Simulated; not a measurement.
# BAs (wurtzite type): Wannier functions and tight-binding models, part 2 of 4

Where do the localised orbitals of BAs (wurtzite type) sit, how far are they spread, and how do the settings change that? The runs, in order: PBE, anion s p, 6×6×4; PBE, anion s p, 6×6×2; PBE, anion s p, 12×12×4; PBE, anion p, 6×6×4; PBE, all s p, disentangled, 6×6×4; r2SCAN, anion s p, 6×6×4; r2SCAN, anion p, 6×6×4; HSE06, anion s p, 6×6×4; HSE06, anion p, 6×6×4 (level, trial orbitals, Wannier mesh).

Plane waves, PAW. Earlier steps stand in the parts before.

## 5. PBE, anion p, 6×6×4

Input file input.yaml:

```yaml
crystal:
  lattice:
    - [3.3654545712, 0.0, 0.0]
    - [-1.6827272856, 2.9145691539, 0.0]
    - [0.0, 0.0, 5.5751811445]
  atoms:
    - { symbol: B, position: [0.3333333333, 0.6666666667, 0.0004326171] }
    - { symbol: B, position: [0.6666666667, 0.3333333333, 0.5004326171] }
    - { symbol: As, position: [0.3333333333, 0.6666666667, 0.3745673829] }
    - { symbol: As, position: [0.6666666667, 0.3333333333, 0.8745673829] }
kpoints:
  mp_grid: { grid: [9, 9, 4] }
  band_path:
    path:
      - [[0.0, 0.0, 0.0], [0.5, 9.261700516448e-17, -1.067127876996e-34], [0.3333333333333, 0.3333333333333, -1.573995568461e-34], [0.0, 0.0, 0.0], [-5.574185979755e-52, -1.504217240026e-51, 0.5], [0.5, 9.261700516448e-17, 0.5], [0.3333333333333, 0.3333333333333, 0.5], [-5.574185979755e-52, -1.504217240026e-51, 0.5]]
      - [[0.5, 9.261700516448e-17, 0.5], [0.5, 9.261700516448e-17, -1.067127876996e-34]]
      - [[0.3333333333333, 0.3333333333333, 0.5], [0.3333333333333, 0.3333333333333, -1.573995568461e-34]]
    npoints: 10
hamiltonian:
  xc: pbe
scf:
  occupations: { method: fixed }
  n_extra_bands: 6
output:
  forces: false
  stress: false
  eigenvalues: true
  wannier:
    kmesh: [6, 6, 4]
    projections: [{ species: As, l: p, shell: 4 }]
    minimise: true
    write_hr: true
    conv_tol: 1.0e-08
    max_iter: 3000
```

Command:

```
$ dft run input.yaml --threads 4 --pin off --max-ram 3686MiB --backend cpu --events-out ev --progress --plain --runs-dir out
```

What it wrote:

```text
Warning: RAYON_NUM_THREADS=4 ignored (pool sized by the plan → 4); use --threads N
scf.n_extra_bands = 6 over 18 filled bands (N_el = 36.0): the run solves 24 bands
Engine: dft, aarch64-unknown-linux-gnu
Pseudopotentials: kind: paw
Pseudopotential: B, paw, valence charge 3, recommended cutoff 420 eV (normal), B.paw
Pseudopotential: As, paw, valence charge 15, recommended cutoff 420 eV (normal), As.paw
Functional definition: PBE
  parameter kappa = 0.804
  parameter beta = 0.06672455060314922
  exchange = pbe_x(kappa = kappa, mu = beta*pi^2/3)
  correlation = pbe_c(beta = beta)
Crystal: 4 atoms, lattice volume = 54.686 Å³
Basis set: ecut = 420 eV, 1099 PW (Γ)
Bands: 24, of which v1, the nominal top of the filled ones, is band 18 counted from 1 (17 counted from 0)
Symmetry: 12 space group operations
Space group: P63mc (ITA 186), of the structure as read, at distance tolerance 3.8e-5 Å
k-points: 36 of 324 (time reversal used)
Non-local potential: B, projectors of the file, l = 0: 2, l = 1: 2, l = 2: 1
Non-local potential: As, projectors of the file, l = 0: 2, l = 1: 2, l = 2: 3, l = 3: 1
PAW form: soft (Blöchl's): semilocal exchange-correlation on the pseudo side does not see the compensation charge
PAW one-centre angular grid: B, 110 points (default); XC on 64 Gauss nodes
PAW one-centre angular grid: As, 590 points (default); XC on 64 Gauss nodes
Initial density: superposition of atomic densities (neutral atoms: chi_scale 0, normalization atom), corrected by the library's trained network
Initial wavefunctions: pseudopotential atomic-orbital guess
Functional: x = pbe(κ = 0.804, μ = 0.2195149727645171), c = pbe(β = 0.06672455060314922)
SCF iter   1: F=—  HF=-10024.166888 eV  |F-HF|=—  |Δ(HF+E_count)|=         —  Δρ=1.44e-3  dr2=6.93e-4  ethr=1.77e-3  ⟨swp⟩=4.3  Hψ=3321  notcnv=0  defer=119
preconditioner: auto → Resta (q_TF=auto, 2.545 Å⁻¹)  ε∞=4.1  [insulator: Δε(μ)=1.179 eV  Ē_g=11.417 eV  n_scr=22 (ndim 8)  ℏωp=20.1 eV  f_vac=0.006  ε∞_Penn≈4.1]
SCF iter   2: F=—  HF=-10024.166858 eV  |F-HF|=—  |Δ(HF+E_count)|=   3.00e-5  Δρ=8.43e-4  dr2=2.51e-4  ethr=1.93e-6  ⟨swp⟩=2.0  Hψ=1228  notcnv=0  defer=139
SCF iter   3: F=—  HF=-10024.167051 eV  |F-HF|=—  |Δ(HF+E_count)|=   1.93e-4  Δρ=1.46e-4  dr2=1.40e-5  ethr=6.97e-7  ⟨swp⟩=2.0  Hψ=1378  notcnv=0  defer=140
SCF iter   4: F=—  HF=-10024.167034 eV  |F-HF|=—  |Δ(HF+E_count)|=   1.69e-5  Δρ=7.77e-5  dr2=3.30e-6  ethr=3.89e-8  ⟨swp⟩=2.0  Hψ=1453  notcnv=0  defer=60
SCF iter   5: F=—  HF=-10024.167037 eV  |F-HF|=—  |Δ(HF+E_count)|=   3.21e-6  Δρ=2.45e-5  dr2=3.75e-7  ethr=9.16e-9  ⟨swp⟩=2.0  Hψ=1453  notcnv=0  defer=60
SCF iter   6: F=-10024.167038 eV  HF=-10024.167038 eV  |F-HF|=2.89e-8  |Δ(HF+E_count)|=   1.65e-7  Δρ=6.68e-6  dr2=2.47e-8  ethr=2.78e-10  ⟨swp⟩=8.6  Hψ=3690  notcnv=0
SCF 1 converged in 6 iterations: F = -10024.167038 eV  dr2 = 2.47e-8
NSCF: frozen V_eff on 93 k-points
NSCF: frozen V_eff on 24 k-points
the Wannier pass solved 24 of the 144 points of its mesh, and has the states at the others by symmetry: states obtained by the crystal's operations at points that were solved too leave a residual of 3.17e-13 eV (read by the count's bands and the next), within 6.67e-6 eV
NSCF: frozen V_eff on 24 k-points
the Wannier pass solved 24 of the 144 points of its mesh, and has the states at the others by symmetry: states obtained by the crystal's operations at points that were solved too leave a residual of 2.79e-13 eV (read by the count's bands and the next), within 6.67e-6 eV
SCF converged after 6 iterations
Free energy (F): -10024.167038 eV
Harris-Foulkes:  -10024.167038 eV  (|F-HF|=2.89e-8)
Internal energy: -10024.167038 eV  (E = F + TS)
E sigma→0 (E₀):  -10024.167038 eV
Fermi energy:    11.304553 eV
--- Per-component energies (eV) ---
  E_band       = -422.309596
  E_kinetic    = 303.886697
  E_local      = -3397.585014  (includes V_loc(G=0)·N_el)
  E_nonlocal   = -1315.627580
  E_hartree    = 1884.179153
  E_xc         = -222.735003
  E_vxc        = -235.165087  (∫ρ·V_xc dr)
  E_paw        = -3830.620347  (= ΣΔE_a)
  E_vpaw       = 453.826696  (= ΣTr[D̂ρ^β])
  E_aug_tail   = 0.000013  (compensation charges beyond the density's cutoff)
  E_ewald      = -3445.664957
  E_smearing   = -0.000000  (= −TS)
  E_closure    = 0.000000  (closes the sum)
  Σ components = -10024.167038   (vs F -10024.167038, Δ=0.00e0)
--- Band table (eV; the first three rows and the last of 36) ---
  k-point 0: bands = ["-24.7425", "-24.7393", "-24.7379", "-24.7379", "-24.7345", "-24.7345", "-24.7207", "-24.7207", "-24.7156", "-24.7156", "-4.3140", "-1.5301", "2.3111", "9.2293", "9.2293", "10.9280", "11.3046", "11.3046", "13.4654", "14.0487", "14.0487", "14.3715", "16.2779", "17.0195"]
  k-point 1: bands = ["-24.7421", "-24.7398", "-24.7375", "-24.7375", "-24.7351", "-24.7351", "-24.7199", "-24.7199", "-24.7162", "-24.7162", "-4.0635", "-2.2596", "3.5410", "8.9947", "9.4440", "9.4440", "10.8418", "10.8418", "13.6486", "14.5196", "14.5196", "14.7344", "16.4999", "16.4999"]
  k-point 2: bands = ["-24.7409", "-24.7409", "-24.7364", "-24.7364", "-24.7364", "-24.7364", "-24.7179", "-24.7179", "-24.7179", "-24.7179", "-3.3349", "-3.3349", "6.0718", "6.0718", "10.0426", "10.0426", "10.0426", "10.0426", "14.1618", "14.1618", "15.4773", "15.4773", "15.4773", "15.4773"]
  k-point 35: bands = ["-24.7385", "-24.7385", "-24.7319", "-24.7319", "-24.7296", "-24.7296", "-24.7171", "-24.7171", "-24.7170", "-24.7170", "-0.3751", "-0.3751", "2.7703", "2.7703", "5.2266", "5.2266", "8.4867", "8.4867", "14.0243", "14.0243", "16.2196", "16.2196", "18.6033", "18.6033"]
Wannier search: line search 1 of at most 3000: gauge-dependent spread (as the search counts it) 1.5621078 Å², largest recent change 4.2e-1 Å² and fall left 2.0e-3 Å² against conv_tol 1.0e-8 Å², 0 stops escaped
WARN: <dir> a band of the set crosses the run's gap, since the projections lie in filled bands at some points and in empty ones at others. For the bands on one side, type output.wannier.disentanglement.window
```

It took 3.9 s on 4 threads of Arm Neoverse V1, shared host; peak memory 0.37 GiB.

wannier.win names the bands that the functions span: combinations of 13-21 (counted from 1; 18 are filled). Combinations are drawn from entangled bands, so such a model needn't follow any one band.

The head of wannier.spreads.toml:

```toml
omega_i_ang2 = 15.802832477093034
omega_d_ang2 = 0.058023030746970086
omega_od_ang2 = 1.4869552242196853
omega_total_ang2 = 17.34781073205969
least_projectability = 0.4397250972808877
b_vectors_match_mmn = true
n_iter = 37
converged = true
rejected_fitted_steps = 1
```

The functions (centres in Å, on-site energies from the top of the filled bands):

```csv
n,x,y,z,spread (Å²),on-site (eV),nearest atoms,distance (Å)
1,0.061,1.909,1.642,2.935,-4.716,As3,0.45
2,-0.206,1.672,2.301,2.870,-4.695,As3,0.40
3,0.130,2.259,2.301,2.869,-4.695,As3,0.40
4,1.744,1.006,4.430,2.935,-4.716,As4,0.45
5,1.477,1.243,5.089,2.870,-4.695,As4,0.40
6,1.813,0.656,5.089,2.869,-4.695,As4,0.40
```

The largest hoppings ⟨m, 0|H|n, R⟩, one of each Hermitian pair (signs follow the phases of the functions):

| m | n | R | distance (Å) | t (eV) |
| --- | --- | --- | --- | --- |
| 5 | 5 | 1 0 0 | 3.37 | 1.020 |
| 2 | 2 | 1 0 0 | 3.37 | 1.020 |
| 3 | 3 | 0 1 0 | 3.37 | 1.019 |
| 6 | 6 | 1 1 0 | 3.37 | 1.019 |
| 4 | 1 | 1 0 1 | 3.38 | 0.831 |
| 1 | 4 | 0 0 0 | 3.38 | 0.831 |
| 1 | 6 | 0 1 -1 | 2.70 | -0.707 |
| 3 | 4 | 0 1 0 | 2.70 | 0.707 |

Interpolated bands at the corners of the path, eV from the top of the filled bands:

| point | e1 | e2 | e3 | e4 | e5 | e6 |
| --- | --- | --- | --- | --- | --- | --- |
| Γ | -8.99 | -2.08 | -2.08 | -0.38 | 1.37 | 1.37 |
| M | -8.59 | -7.25 | -6.16 | -4.23 | -3.97 | -2.05 |
| K | -7.51 | -7.51 | -7.04 | -4.79 | -4.79 | -4.52 |
| Γ | -8.99 | -2.08 | -2.08 | -0.38 | 1.37 | 1.37 |
| A | -5.20 | -5.20 | -1.26 | -1.26 | -1.26 | -1.26 |
| L | -8.78 | -8.78 | -3.35 | -3.35 | -3.32 | -3.32 |
| H | -8.53 | -8.53 | -6.08 | -6.08 | -2.82 | -2.82 |
| A | -5.20 | -5.20 | -1.26 | -1.26 | -1.26 | -1.26 |
| L | -8.78 | -8.78 | -3.35 | -3.35 | -3.32 | -3.32 |
| M | -8.59 | -7.25 | -6.16 | -4.23 | -3.97 | -2.05 |
| H | -8.53 | -8.53 | -6.08 | -6.08 | -2.82 | -2.82 |
| K | -7.51 | -7.51 | -7.04 | -4.79 | -4.79 | -4.52 |

Along the path each interpolated band stays within 0.08, 0.09, 0.13, 0.37, 1.25, 1.29 eV of the nearest computed level, from the lowest band up.

Misses of an eV or more mean that the model does not follow those bands.

## 6. PBE, all s p, disentangled, 6×6×4

input.yaml: that of step 5 with these lines changed.

```diff
@@ -22,3 +22,3 @@
   occupations: { method: fixed }
-  n_extra_bands: 6
+  n_extra_bands: 16
 output:
@@ -29,3 +29,7 @@
     kmesh: [6, 6, 4]
-    projections: [{ species: As, l: p, shell: 4 }]
+    projections:
+      - { species: As, l: s, shell: 4 }
+      - { species: As, l: p, shell: 4 }
+      - { species: B, l: s, shell: 2 }
+      - { species: B, l: p, shell: 2 }
     minimise: true
@@ -34 +38,6 @@
     max_iter: 3000
+    disentanglement: { window: [-14.7, 28.48], frozen_window: [3.3, 13.98] }
+  write_density: true
+  write_potential: true
+  elf: true
+  volumetric_format: npy
```

Command:

```
$ dft run input.yaml --threads 4 --pin off --max-ram 3686MiB --backend cpu --events-out ev --progress --plain --runs-dir out
```

What it wrote:

```text
Warning: RAYON_NUM_THREADS=4 ignored (pool sized by the plan → 4); use --threads N
scf.n_extra_bands = 16 over 18 filled bands (N_el = 36.0): the run solves 34 bands
[... 9 set-up lines as earlier in the session ...]
Crystal: 4 atoms, lattice volume = 54.686 Å³
Basis set: ecut = 420 eV, 1099 PW (Γ)
Bands: 34, of which v1, the nominal top of the filled ones, is band 18 counted from 1 (17 counted from 0)
[... 2 set-up lines as earlier in the session ...]
k-points: 36 of 324 (time reversal used)
[... 8 set-up lines as earlier in the session ...]
SCF iter   1: F=—  HF=-10024.166813 eV  |F-HF|=—  |Δ(HF+E_count)|=         —  Δρ=1.43e-3  dr2=6.79e-4  ethr=1.77e-3  ⟨swp⟩=4.8  Hψ=4481  notcnv=0  defer=475
preconditioner: auto → Resta (q_TF=auto, 2.545 Å⁻¹)  ε∞=2.5  [insulator: Δε(μ)=1.179 eV  Ē_g=16.617 eV  n_scr=22 (ndim 8)  ℏωp=20.1 eV  f_vac=0.006  ε∞_Penn≈2.5]
SCF iter   2: F=—  HF=-10024.166862 eV  |F-HF|=—  |Δ(HF+E_count)|=   4.93e-5  Δρ=8.11e-4  dr2=2.25e-4  ethr=1.89e-6  ⟨swp⟩=2.0  Hψ=1588  notcnv=0  defer=500
SCF iter   3: F=—  HF=-10024.167059 eV  |F-HF|=—  |Δ(HF+E_count)|=   1.97e-4  Δρ=1.68e-4  dr2=1.99e-5  ethr=6.25e-7  ⟨swp⟩=2.0  Hψ=1577  notcnv=0  defer=500
SCF iter   4: F=—  HF=-10024.167036 eV  |F-HF|=—  |Δ(HF+E_count)|=   2.30e-5  Δρ=7.86e-5  dr2=3.61e-6  ethr=5.52e-8  ⟨swp⟩=2.0  Hψ=1508  notcnv=0  defer=364
SCF iter   5: F=—  HF=-10024.167038 eV  |F-HF|=—  |Δ(HF+E_count)|=   1.70e-6  Δρ=2.71e-5  dr2=5.32e-7  ethr=1.00e-8  ⟨swp⟩=2.0  Hψ=1508  notcnv=0  defer=364
SCF iter   6: F=-10024.167038 eV  HF=-10024.167038 eV  |F-HF|=7.28e-9  |Δ(HF+E_count)|=   1.06e-7  Δρ=6.19e-6  dr2=1.76e-8  ethr=2.78e-10  ⟨swp⟩=9.4  Hψ=6858  notcnv=0
SCF 1 converged in 6 iterations: F = -10024.167038 eV  dr2 = 1.76e-8
NSCF: frozen V_eff on 93 k-points
NSCF: frozen V_eff on 24 k-points
the Wannier pass solved 24 of the 144 points of its mesh, and has the states at the others by symmetry: states obtained by the crystal's operations at points that were solved too leave a residual of 2.97e-13 eV (read by the count's bands and the next), within 6.67e-6 eV
NSCF: frozen V_eff on 24 k-points
the Wannier pass solved 24 of the 144 points of its mesh, and has the states at the others by symmetry: states obtained by the crystal's operations at points that were solved too leave a residual of 3.97e-13 eV (read by the count's bands and the next), within 6.67e-6 eV
SCF converged after 6 iterations
Free energy (F): -10024.167038 eV
Harris-Foulkes:  -10024.167038 eV  (|F-HF|=7.28e-9)
Internal energy: -10024.167038 eV  (E = F + TS)
E sigma→0 (E₀):  -10024.167038 eV
Fermi energy:    11.304579 eV
--- Per-component energies (eV) ---
  E_band       = -422.303548
  E_kinetic    = 303.886777
  E_local      = -3397.582521  (includes V_loc(G=0)·N_el)
  E_nonlocal   = -1315.624379
  E_hartree    = 1884.176578
  E_xc         = -222.734916
  E_vxc        = -235.165005  (∫ρ·V_xc dr)
  E_paw        = -3830.623632  (= ΣΔE_a)
  E_vpaw       = 453.826707  (= ΣTr[D̂ρ^β])
  E_aug_tail   = 0.000013  (compensation charges beyond the density's cutoff)
  E_ewald      = -3445.664957
  E_smearing   = -0.000000  (= −TS)
  E_closure    = -0.000000  (closes the sum)
  Σ components = -10024.167038   (vs F -10024.167038, Δ=0.00e0)
--- Band table (eV; the first three rows and the last of 36) ---
  k-point 0: bands = ["-24.7423", "-24.7390", "-24.7376", "-24.7376", "-24.7342", "-24.7342", "-24.7204", "-24.7204", "-24.7153", "-24.7153", "-4.3140", "-1.5301", "2.3112", "9.2293", "9.2293", "10.9281", "11.3046", "11.3046", "13.4654", "14.0487", "14.0487", "14.3715", "16.2779", "17.0195", "17.0195", "20.1231", "21.1903", "21.1903", "21.6225", "22.5574", "24.0939", "24.0939", "24.6684", "26.2243"]
  k-point 1: bands = ["-24.7418", "-24.7395", "-24.7372", "-24.7372", "-24.7348", "-24.7348", "-24.7196", "-24.7196", "-24.7159", "-24.7159", "-4.0634", "-2.2596", "3.5410", "8.9948", "9.4440", "9.4440", "10.8418", "10.8418", "13.6486", "14.5196", "14.5196", "14.7344", "16.4999", "16.4999", "17.1728", "20.5019", "20.9905", "21.9543", "21.9543", "23.2120", "23.9191", "25.0879", "25.0879", "27.1695"]
  k-point 2: bands = ["-24.7406", "-24.7406", "-24.7361", "-24.7361", "-24.7361", "-24.7361", "-24.7177", "-24.7177", "-24.7177", "-24.7177", "-3.3349", "-3.3349", "6.0718", "6.0718", "10.0426", "10.0426", "10.0426", "10.0426", "14.1618", "14.1618", "15.4773", "15.4773", "15.4773", "15.4773", "19.3476", "19.3476", "21.4917", "21.4917", "24.0379", "24.0379", "24.0379", "24.0379", "26.9344", "26.9344"]
  k-point 35: bands = ["-24.7382", "-24.7382", "-24.7316", "-24.7316", "-24.7293", "-24.7293", "-24.7168", "-24.7168", "-24.7167", "-24.7167", "-0.3750", "-0.3750", "2.7703", "2.7703", "5.2266", "5.2266", "8.4867", "8.4867", "14.0243", "14.0243", "16.2196", "16.2196", "18.6033", "18.6033", "20.4915", "20.4915", "21.0246", "21.0246", "25.5164", "25.5164", "28.5503", "28.5503", "29.0124", "29.0124"]
Wannier search: line search 1 of at most 3000: gauge-dependent spread (as the search counts it) 7.9524704 Å², largest recent change 3.6e0 Å² and fall left 2.2e-2 Å² against conv_tol 1.0e-8 Å², 0 stops escaped
```

Run time: 8.7 s. Hardware: 4 threads of Arm Neoverse V1, shared host; peak memory 0.45 GiB.

The windows are typed on the program's own energy scale, on which the last band filled by count tops at 11.30 eV.

The head of wannier.spreads.toml:

```toml
omega_i_ang2 = 17.112488920137025
omega_d_ang2 = 0.05956687482858281
omega_od_ang2 = 2.6463965950888704
omega_total_ang2 = 19.81845239005448
least_projectability = 0.6703822011587133
b_vectors_match_mmn = true
n_iter = 43
converged = true
rejected_fitted_steps = 1
dis_converged = true
dis_n_iter = 243
dis_n_moved = 0
dis_level_miss = 0.013288404773043369
```

The functions (centres in Å, on-site energies from the top of the filled bands):

```
 n       x      y       z  spread (Å²)  on-site (eV)  nearest atoms  distance (Å)
 1  -0.611  2.296   1.816        1.317        -0.459            As3          0.76
 2   1.072  0.619   4.604        1.317        -0.459            As4          0.76
 3   0.000  1.943   2.844        1.269        -0.449            As3          0.76
 4   0.611  2.296   1.816        1.317        -0.459            As3          0.76
 5   0.000  1.237   1.816        1.317        -0.459            As3          0.76
 6   1.683  0.972   5.632        1.269        -0.449            As4          0.76
 7   2.294  0.619   4.604        1.317        -0.459            As4          0.76
 8   1.683  1.677   4.604        1.317        -0.459            As4          0.76
 9  -0.438  2.196   0.156        1.175        -0.372             B1          0.53
10   1.244  0.718   2.943        1.175        -0.372             B2          0.53
11   0.000  1.943  -0.484        1.162        -0.216             B1          0.49
12   0.438  2.196   0.156        1.175        -0.372             B1          0.53
13   0.000  1.437   0.156        1.175        -0.372             B1          0.53
14   1.683  0.972   2.303        1.162        -0.216             B2          0.49
15   2.121  0.718   2.943        1.175        -0.372             B2          0.53
16   1.683  1.478   2.943        1.175        -0.372             B2          0.53
```

The largest hoppings ⟨m, 0|H|n, R⟩, one of each Hermitian pair (signs follow the phases of the functions):

```csv
m,n,R,distance (Å),t (eV)
4,12,0 0 0,1.67,-2.703
7,15,0 0 0,1.67,-2.703
2,10,0 0 0,1.67,-2.703
5,13,0 0 0,1.67,-2.703
8,16,0 0 0,1.67,-2.703
1,9,0 0 0,1.67,-2.703
2,8,0 0 0,1.22,-2.596
4,5,0 0 0,1.22,2.596
```

Interpolated bands at the corners of the path, eV from the top of the filled bands (the lowest 8 left out):

```csv
point,e9,e10,e11,e12,e13,e14,e15,e16
Γ,2.16,2.74,2.74,3.07,5.21,5.73,5.73,10.91
M,1.14,3.85,4.60,5.06,6.32,7.32,11.15,11.20
K,1.38,6.11,6.11,7.50,7.50,9.14,9.14,9.74
Γ,2.16,2.74,2.74,3.07,5.21,5.73,5.73,10.91
A,2.88,2.88,4.29,4.29,4.29,4.29,8.13,8.13
L,1.76,1.76,2.82,2.82,8.03,8.03,9.79,9.79
H,2.73,2.73,4.99,4.99,7.36,7.36,9.40,9.40
A,2.88,2.88,4.29,4.29,4.29,4.29,8.13,8.13
L,1.76,1.76,2.82,2.82,8.03,8.03,9.79,9.79
M,1.14,3.85,4.60,5.06,6.32,7.32,11.15,11.20
H,2.73,2.73,4.99,4.99,7.36,7.36,9.40,9.40
K,1.38,6.11,6.11,7.50,7.50,9.14,9.14,9.74
```

Along the path each interpolated band stays within 0.10, 0.05, 0.01, 0.02, 0.04, 0.04, 0.02, 0.02, 0.12, 0.37, 0.57, 0.57 and so on, 1.28 at most for the rest, eV of the nearest computed level, from the lowest band up; bands outside the frozen window needn't match, and between the mesh's points a coarse mesh lets the others stray too.

Misses of an eV or more mean that the model does not follow those bands.

[end of part 2 of 4]
